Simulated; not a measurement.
HfGe:

```
Hf Ge
1.0
     3.21967    0.00000    0.00000
     0.00000    3.21967    0.00000
     0.00000    0.00000    4.10843
Hf Ge
1 1
Direct
  0.50000 0.50000 0.00000
  0.00000 0.00000 0.00000
```

The cell was built by a generator and needn't be a form met in nature.

- Program: an electronic-structure code
- Task: relaxation of cell and atoms
- Functional: B3LYP
- Potentials or basis: built-in PAW
- Cutoff: 420 eV (not typed: the program's choice for these potentials)
- k mesh: 4 × 4 × 4
- Occupations: fermi-dirac, width 0.05 eV
- Spin: no spin polarisation

At the start: volume 21.29 Å³/atom.

Question: Where does the relaxation end?

Answer: It ends after 10 steps and the volume is 30.62 Å³/atom (+43.8 %); space group P4/mmm (No. 123, to 0.05 Å).

The path:
```tsv
step	energy change (eV)	largest force (eV/Å)	volume (Å³)
1	0.0000	0.0000	42.59
2	-1.9452	0.0000	46.94
3	-2.9441	0.0000	51.68
4	-3.2587	0.0000	57.95
5	-3.2842	0.0000	58.91
6	-3.2846	0.0000	58.98
7	-3.3334	0.0000	58.98
8	-3.3398	0.0000	60.91
9	-3.3399	0.0000	61.25
10	-3.3403	0.0000	61.25
```

Final structure:
```
Hf Ge
1.0
     3.72691    0.00000    0.00000
     0.00000    3.72691    0.00000
     0.00000    0.00000    4.40955
Hf Ge
1 1
Direct
  0.50000 0.50000 0.00000
  0.00000 0.00000 0.00000
```

Caveat: the k mesh is coarse (spacing up to 0.49 Å⁻¹), so the values aren't converged, least of all with exact exchange; the volume moved by over 15 %; the plane-wave basis is chosen anew once the cell has moved, so the energies of steps on either side of that aren't comparable; the PAW data sets come from PBE, with cores solved anew for the run's functional, which leaves a small shift of forces and pressure.

Run time: the B3LYP cell relaxation behind this (2 atoms in its input) took 3.3 min of wall time on one NVIDIA H100 GPU, with 2 threads of AMD EPYC 7R13 (Zen 3). The host was shared, so the time is rough. The program was a development build.
